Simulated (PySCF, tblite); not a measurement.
# C₂H₃F₃: metal-cation adducts, part 3 of 4

tblite 0.8.0 and PySCF 2.14.0. Atoms count from 0. Earlier steps stand in the parts before.

## Step 15: Infrared spectrum with GFN2-xTB

The job: settings as JSON, then the geometry in Å.

```
{"job": {"kind": "ir", "xc": "GFN2-xTB", "basis": "xTB"}, "charge": 1, "multiplicity": 1}
F      1.764725     0.258134    -0.603872
C      0.748574    -0.616271    -0.229250
C     -0.516688     0.216406    -0.180976
F     -0.344248     1.236870     0.695346
F     -0.669334     0.837500    -1.383988
H      1.006907    -1.019342     0.753507
H      0.690224    -1.396608    -0.992462
H     -1.436244    -0.330824     0.067645
Na     1.381595     2.257160    -1.079129
```

Log:

```text
mode    cm-1     km/mol
  1     -26.1     24.34
  2      53.2     28.43
  3     125.0     19.15
  4     145.7     25.20
  5     241.4      2.91
  6     352.5      0.96
  7     480.2     31.99
  8     698.0     78.75
  9     884.2     64.25
 10     903.4     31.33
 11    1005.7     29.08
 12    1035.5    122.84
 13    1083.3    144.54
 14    1151.8     26.50
 15    1209.2     11.08
 16    1228.0     11.84
 17    1268.6      8.24
 18    1377.7     22.53
 19    2908.4      3.08
 20    2966.7      3.93
 21    2981.0      2.95
ZPE 132.341  H(298)-E 154.178  G(298)-E 48.350 kJ/mol  S 354.95 J/(mol K)
```

Which atoms move in the most intense modes:

```csv
cm⁻¹,km/mol,atoms
53,28.4,"Na8 47 %, F3 41 %"
480,32.0,"F4 39 %, F3 39 %"
698,78.8,"C2 28 %, C1 25 %, F4 14 %, F0 14 %"
884,64.2,"C1 21 %, H6 20 %, H5 18 %, F3 14 %"
903,31.3,"C2 28 %, C1 26 %, H7 15 %, F0 11 %"
1006,29.1,"C1 42 %, F0 26 %, C2 15 %"
1036,122.8,"C2 38 %, C1 14 %, H6 11 %, H5 11 %"
1083,144.5,"C2 37 %, H7 25 %, F3 14 %"
```

## Step 16: Relaxing the molecule at PBE0-D3(BJ)/def2-SVP

This step treats C2H3F3Na+, `FCC(F)F.[Na+]`.

The job, as its differences from that of step 15:

```diff
@@ -1,2 +1,2 @@
-{"job": {"kind": "ir", "xc": "GFN2-xTB", "basis": "xTB"}, "charge": 1, "multiplicity": 1}
+{"job": {"xc": "PBE0", "basis": "def2-SVP", "d3": "d3bj", "grid": 1, "kind": "geom"}, "charge": 1, "multiplicity": 1}
 F      1.764725     0.258134    -0.603872
```

Log:

```text
step   0  E = -538.84225332  max force = 0.009350
step   1  E = -538.84420143  max force = 0.004993
step   2  E = -538.84327654  max force = 0.005408
step   3  E = -538.84430118  max force = 0.003179
step   4  E = -538.84379472  max force = 0.003862
step   5  E = -538.84447930  max force = 0.002049
step   6  E = -538.84446957  max force = 0.002924
step   7  E = -538.84454100  max force = 0.002041
step   8  E = -538.84453921  max force = 0.000840
step   9  E = -538.84454833  max force = 0.000327
optimisation converged
```

Wall time 34 s (1 thread of Arm Neoverse V1, shared host).

Relaxation path: (the energy doesn't fall at every step)

```
step  energy from step 0 (eV)  largest force component (eV/Å)
   0                   0.0000                          0.4808
   1                  -0.0530                          0.2568
   2                  -0.0278                          0.2781
   3                  -0.0557                          0.1635
   4                  -0.0419                          0.1986
   5                  -0.0606                          0.1054
   6                  -0.0603                          0.1504
   7                  -0.0623                          0.1050
   8                  -0.0622                          0.0432
   9                  -0.0625                          0.0168
```

Close pairs (by a distance rule), those that changed most:

| bond | before (Å) | after (Å) | change (Å) |
| --- | --- | --- | --- |
| F0–Na8 | 2.090 | 2.282 | +0.192 |
| F3–Na8 | 2.677 | 2.490 | -0.187 |
| C2–Na8 | 2.928 | 2.860 | -0.068 |
| F4–Na8 | 2.513 | 2.454 | -0.059 |
| C1–C2 | 1.515 | 1.505 | -0.010 |
| C2–F3 | 1.356 | 1.365 | +0.009 |
| C1–H6 | 1.093 | 1.099 | +0.006 |
| C1–H5 | 1.093 | 1.099 | +0.006 |

The final coordinates are the input of the step that follows.

| at the end point | value |
| --- | --- |
| point group (found at 0.08 Å tolerance) | Cs |
| rotational constants (GHz, main isotopes) | 3.688, 3.118, 2.438 |

## Step 17: Single point (C2H3F3Na+): wB97X-D3(BJ)/def2-TZVP

Geometry: PBE0-D3(BJ)/def2-SVP.

The job: settings as JSON, then the geometry in Å.

```
{"job": {"kind": "sp", "xc": "wB97X", "basis": "def2-TZVP", "d3": "d3bj", "grid": 2}, "charge": 1, "multiplicity": 1}
F      1.789191     0.326421    -0.602420
C      0.813569    -0.603246    -0.245868
C     -0.481802     0.162050    -0.194702
F     -0.337348     1.204630     0.674781
F     -0.681746     0.757719    -1.408682
H      1.067212    -1.025852     0.736494
H      0.780722    -1.393034    -1.009905
H     -1.366535    -0.431496     0.078574
Na     1.044077     2.449489    -0.981547
```

Log:

```text
coarse grid: 8920 points
cycle   1  E = -539.7451131515  dE =  9.492e-01  |g| = 8.973e-01  |ddm| = 2.102e+00
cycle   2  E = -539.7400521676  dE =  5.061e-03  |g| = 1.021e+00  |ddm| = 8.627e-01
cycle   3  E = -539.8898310806  dE = -1.498e-01  |g| = 6.357e-02  |ddm| = 4.057e-01
cycle   4  E = -539.8904891577  dE = -6.581e-04  |g| = 2.236e-02  |ddm| = 5.102e-02
cycle   5  E = -539.8905910653  dE = -1.019e-04  |g| = 5.087e-03  |ddm| = 2.379e-02
cycle   6  E = -539.8905956677  dE = -4.602e-06  |g| = 2.415e-03  |ddm| = 4.674e-03
final grid: 84664 points
cycle   7  E = -539.8973463589  dE = -2.048e-04  |g| = 8.415e-03  |ddm| = 2.784e-02
cycle   8  E = -539.8973483041  dE = -1.945e-06  |g| = 7.338e-03  |ddm| = 6.379e-03
cycle   9  E = -539.8973548362  dE = -6.532e-06  |g| = 9.177e-04  |ddm| = 2.925e-03
cycle  10  E = -539.8973549592  dE = -1.230e-07  |g| = 2.825e-04  |ddm| = 5.573e-04
cycle  11  E = -539.8973549753  dE = -1.614e-08  |g| = 4.784e-05  |ddm| = 2.032e-04
cycle  12  E = -539.8973549758  dE = -4.914e-10  |g| = 2.720e-05  |ddm| = 4.689e-05
converged SCF energy = -539.8973549758
```

It took 9 s on 1 thread of Arm Neoverse V1, shared host; peak memory 0.85 GiB.

## Step 18: Geometry optimisation with GFN2-xTB

This step treats C₂H₃F₃Na+, `FCC(F)F.[Na+]`.

The job: settings as JSON, then the geometry in Å.

```
{"job": {"kind": "relax", "xc": "GFN2-xTB", "basis": "xTB"}, "charge": 1, "multiplicity": 1}
F      1.291300     0.487300    -1.146200
C      0.712000    -0.235300    -0.159400
C     -0.686700     0.186800     0.093600
F     -1.264300    -0.618900     0.980000
F     -0.736300     1.443800     0.591700
H      1.277900    -0.098700     0.790000
H      0.733200    -1.306900    -0.416000
H     -1.291000     0.178200    -0.832600
Na    -2.867800    -1.610700     2.389600
```

Log:

```text
step      E/eV     max force
  0    -539.60260    2.605
  1    -539.72238    0.577
  2    -539.73975    0.382
  3    -539.75386    0.352
  4    -539.76478    0.395
  5    -539.77617    0.321
  6    -539.78607    0.298
  7    -539.79513    0.304
  8    -539.80538    0.399
  9    -539.81963    0.404
 10    -539.83430    0.441
 11    -539.84815    0.396
 12    -539.86307    0.445
 13    -539.87478    0.411
 14    -539.88486    0.261
 15    -539.89262    0.224
 16    -539.89896    0.241
 17    -539.90747    0.345
 18    -539.92587    0.390
 19    -539.95043    0.636
 20    -539.96837    0.483
 21    -539.98250    0.400
 22    -539.98975    0.574
 23    -539.99964    0.234
 24    -540.00517    0.219
 25    -540.01057    0.178
 26    -540.01432    0.246
 27    -540.01862    0.305
 28    -540.02245    0.260
 29    -540.02628    0.165
 30    -540.02897    0.160
 31    -540.03140    0.289
 32    -540.03345    0.202
 33    -540.03522    0.060
 34    -540.03579    0.052
 35    -540.03612    0.061
 36    -540.03666    0.057
 37    -540.03706    0.048
 38    -540.03746    0.047
 39    -540.03773    0.051
 40    -540.03795    0.037
 41    -540.03811    0.033
 42    -540.03823    0.033
 43    -540.03833    0.028
 44    -540.03842    0.026
 45    -540.03851    0.027
 46    -540.03861    0.026
 47    -540.03871    0.029
 48    -540.03883    0.032
 49    -540.03897    0.033
 50    -540.03912    0.043
 51    -540.03930    0.045
 52    -540.03950    0.047
 53    -540.03975    0.060
 54    -540.04001    0.063
 55    -540.04024    0.044
 56    -540.04043    0.043
 57    -540.04059    0.037
 58    -540.04072    0.033
 59    -540.04081    0.025
 60    -540.04085    0.016
 61    -540.04088    0.016
 62    -540.04092    0.022
 63    -540.04096    0.018
 64    -540.04098    0.017
 65    -540.04101    0.018
 66    -540.04104    0.024
 67    -540.04112    0.038
 68    -540.04134    0.074
 69    -540.04200    0.151
 70    -540.04201    0.328
 71    -540.04405    0.214
 72    -540.04609    0.183
 73    -540.04066    0.698
 74    -540.04969    0.047
 75    -540.05136    0.022
 76    -540.03685    0.786
 77    -540.05247    0.021
 78    -540.05319    0.030
 79    -540.05052    0.425
 80    -540.05422    0.048
 81    -540.05471    0.064
 82    -540.05509    0.220
 83    -540.05575    0.086
 84    -540.05615    0.066
 85    -540.05733    0.051
 86    -540.05757    0.044
 87    -540.05765    0.017
 88    -540.05768    0.015
 89    -540.05769    0.010
```

Step by step: (not every step is listed)

```
step  energy from step 0 (eV)  largest force (eV/Å)
   0                   0.0000                2.6051
   1                  -0.1198                0.5766
   2                  -0.1371                0.3819
   3                  -0.1513                0.3518
   4                  -0.1622                0.3947
   5                  -0.1736                0.3212
   6                  -0.1835                0.2979
   7                  -0.1925                0.3039
   8                  -0.2028                0.3986
  15                  -0.2900                0.2239
  22                  -0.3871                0.5740
  29                  -0.4237                0.1647
  36                  -0.4341                0.0565
  43                  -0.4357                0.0279
  50                  -0.4365                0.0431
  57                  -0.4380                0.0368
  64                  -0.4384                0.0169
  71                  -0.4414                0.2142
  78                  -0.4506                0.0299
  84                  -0.4535                0.0655
  85                  -0.4547                0.0512
  86                  -0.4550                0.0444
  87                  -0.4550                0.0166
  88                  -0.4551                0.0146
  89                  -0.4551                0.0102
```

Distances of close pairs at the start and the end, largest changes first:

```
  bond  before (Å)  after (Å)  change (Å)
F4–Na8       4.136      2.060      -2.076
C2–Na8       3.641      2.707      -0.934
F3–Na8       2.354      2.195      -0.159
 C1–C2       1.483      1.522      +0.039
 C2–F3       1.330      1.365      +0.035
 C2–F4       1.353      1.374      +0.021
 C1–H5       1.114      1.098      -0.015
 C2–H7       1.106      1.099      -0.007
```

The next job starts from the end point, and lists it.

## Step 19: Harmonic vibrations with GFN2-xTB

The job: settings as JSON, then the geometry in Å.

```
{"job": {"kind": "ir", "xc": "GFN2-xTB", "basis": "xTB"}, "charge": 1, "multiplicity": 1}
F      1.191699     0.758634    -0.807999
C      0.696257    -0.282231    -0.095760
C     -0.810082    -0.102032     0.021554
F     -1.404763    -1.218055     0.534869
F     -1.136053     0.845012     0.961611
H      1.176768    -0.280237     0.891786
H      0.915171    -1.207598    -0.642360
H     -1.288435     0.173976    -0.928288
Na    -2.172363    -0.261789     2.355393
```

Log:

```text
mode    cm-1     km/mol
  1      36.0      4.69
  2      68.6     13.81
  3      93.5     30.27
  4     164.4     23.41
  5     246.1     16.83
  6     413.1     11.91
  7     438.9     44.14
  8     555.6     10.41
  9     853.5     71.91
 10     987.2    158.70
 11    1043.8     31.65
 12    1074.2     41.41
 13    1089.6    128.14
 14    1164.3     10.49
 15    1194.9      3.47
 16    1232.7     12.09
 17    1296.9      5.72
 18    1392.5     11.33
 19    2900.5      2.80
 20    2916.2      9.66
 21    2936.9      2.82
ZPE 132.183  H(298)-E 154.000  G(298)-E 48.218 kJ/mol  S 354.80 J/(mol K)
```

Which atoms move in the most intense modes:

```
cm⁻¹  km/mol                               atoms
  94    30.3          F3 34 %, Na8 28 %, F4 14 %
 164    23.4                   Na8 57 %, F4 19 %
 439    44.1  F4 21 %, C2 21 %, C1 21 %, H5 17 %
 854    71.9  F4 27 %, H6 24 %, C1 22 %, C2 16 %
 987   158.7           C2 52 %, F3 17 %, C1 15 %
1044    31.6  C2 34 %, C1 26 %, H5 17 %, H6 11 %
1074    41.4  C2 30 %, H7 26 %, C1 14 %, F3 11 %
1090   128.1           C1 44 %, F0 33 %, C2 12 %
```

## Step 20: Optimising the geometry at PBE0-D3(BJ)/def2-SVP

This step treats C2H3F3Na+, `FCC(F)F.[Na+]`.

The job, as its differences from that of step 19:

```diff
@@ -1,2 +1,2 @@
-{"job": {"kind": "ir", "xc": "GFN2-xTB", "basis": "xTB"}, "charge": 1, "multiplicity": 1}
+{"job": {"xc": "PBE0", "basis": "def2-SVP", "d3": "d3bj", "grid": 1, "kind": "geom"}, "charge": 1, "multiplicity": 1}
 F      1.191699     0.758634    -0.807999
```

Log:

```text
step   0  E = -538.82465699  max force = 0.017235
step   1  E = -538.82873745  max force = 0.007024
step   2  E = -538.82924668  max force = 0.003491
step   3  E = -538.82965878  max force = 0.004520
step   4  E = -538.82984656  max force = 0.004333
step   5  E = -538.82994528  max force = 0.002764
step   6  E = -538.82998966  max force = 0.000512
step   7  E = -538.83002977  max force = 0.000970
step   8  E = -538.83006811  max force = 0.001277
step   9  E = -538.83010409  max force = 0.000706
step  10  E = -538.83011938  max force = 0.000290
step  11  E = -538.83012318  max force = 0.000587
step  12  E = -538.83012017  max force = 0.000482
step  13  E = -538.83012215  max force = 0.000387
optimisation converged
```

Run time: 46 s. Hardware: 1 thread of Arm Neoverse V1, shared host.

Relaxation path:

| step | energy from step 0 (eV) | largest force component (eV/Å) |
| --- | --- | --- |
| 0 | 0.0000 | 0.8863 |
| 1 | -0.1110 | 0.3612 |
| 2 | -0.1249 | 0.1795 |
| 3 | -0.1361 | 0.2324 |
| 4 | -0.1412 | 0.2228 |
| 5 | -0.1439 | 0.1421 |
| 6 | -0.1451 | 0.0263 |
| 7 | -0.1462 | 0.0499 |
| 8 | -0.1472 | 0.0657 |
| 9 | -0.1482 | 0.0363 |
| 10 | -0.1486 | 0.0149 |
| 11 | -0.1487 | 0.0302 |
| 12 | -0.1487 | 0.0248 |
| 13 | -0.1487 | 0.0199 |

Close pairs (by a distance rule), those that changed most:

```
  bond  before (Å)  after (Å)  change (Å)
F4–Na8       2.060      2.298      +0.238
C2–Na8       2.707      2.920      +0.213
F3–Na8       2.195      2.367      +0.172
 C1–C2       1.522      1.505      -0.016
 C2–F3       1.365      1.373      +0.008
 C1–H6       1.097      1.103      +0.006
 C1–H5       1.098      1.104      +0.006
 C2–F4       1.374      1.377      +0.004
```

The end geometry stands in the next job.

| at the end point | value |
| --- | --- |
| point group (found at 0.08 Å tolerance) | C1 |
| rotational constants (GHz, main isotopes) | 7.271, 1.650, 1.454 |

## Step 21: Single point (C2H3F3Na+): wB97X-D3(BJ)/def2-TZVP

Geometry: PBE0-D3(BJ)/def2-SVP.

The job: settings as JSON, then the geometry in Å.

```
{"job": {"kind": "sp", "xc": "wB97X", "basis": "def2-TZVP", "d3": "d3bj", "grid": 2}, "charge": 1, "multiplicity": 1}
F      1.188569     0.775215    -0.803123
C      0.707550    -0.295921    -0.133286
C     -0.782288    -0.130961     0.005397
F     -1.318189    -1.204615     0.672838
F     -1.089613     0.935216     0.821106
H      1.169270    -0.368846     0.866776
H      0.905734    -1.228060    -0.688718
H     -1.311737     0.007247    -0.948823
Na    -2.300906    -0.063678     2.498739
```

Log:

```text
coarse grid: 8920 points
cycle   1  E = -539.7289052883  dE =  9.313e-01  |g| = 8.988e-01  |ddm| = 2.096e+00
cycle   2  E = -539.7264638434  dE =  2.441e-03  |g| = 1.015e+00  |ddm| = 8.806e-01
cycle   3  E = -539.8742758100  dE = -1.478e-01  |g| = 6.337e-02  |ddm| = 4.041e-01
cycle   4  E = -539.8749219354  dE = -6.461e-04  |g| = 2.188e-02  |ddm| = 5.149e-02
cycle   5  E = -539.8750196162  dE = -9.768e-05  |g| = 6.491e-03  |ddm| = 2.259e-02
cycle   6  E = -539.8750265386  dE = -6.922e-06  |g| = 2.692e-03  |ddm| = 5.193e-03
final grid: 84664 points
cycle   7  E = -539.8834552225  dE = -1.599e-04  |g| = 9.195e-03  |ddm| = 2.470e-02
cycle   8  E = -539.8834567119  dE = -1.489e-06  |g| = 8.421e-03  |ddm| = 6.719e-03
cycle   9  E = -539.8834652985  dE = -8.587e-06  |g| = 8.267e-04  |ddm| = 3.164e-03
cycle  10  E = -539.8834654034  dE = -1.049e-07  |g| = 2.575e-04  |ddm| = 5.441e-04
cycle  11  E = -539.8834654176  dE = -1.415e-08  |g| = 3.971e-05  |ddm| = 1.772e-04
cycle  12  E = -539.8834654180  dE = -4.384e-10  |g| = 2.513e-05  |ddm| = 4.583e-05
converged SCF energy = -539.8834654180
```

Run time: 8.9 s. Hardware: 1 thread of Arm Neoverse V1, shared host; peak memory 0.85 GiB.

(Part 3 of 4 ends here.)
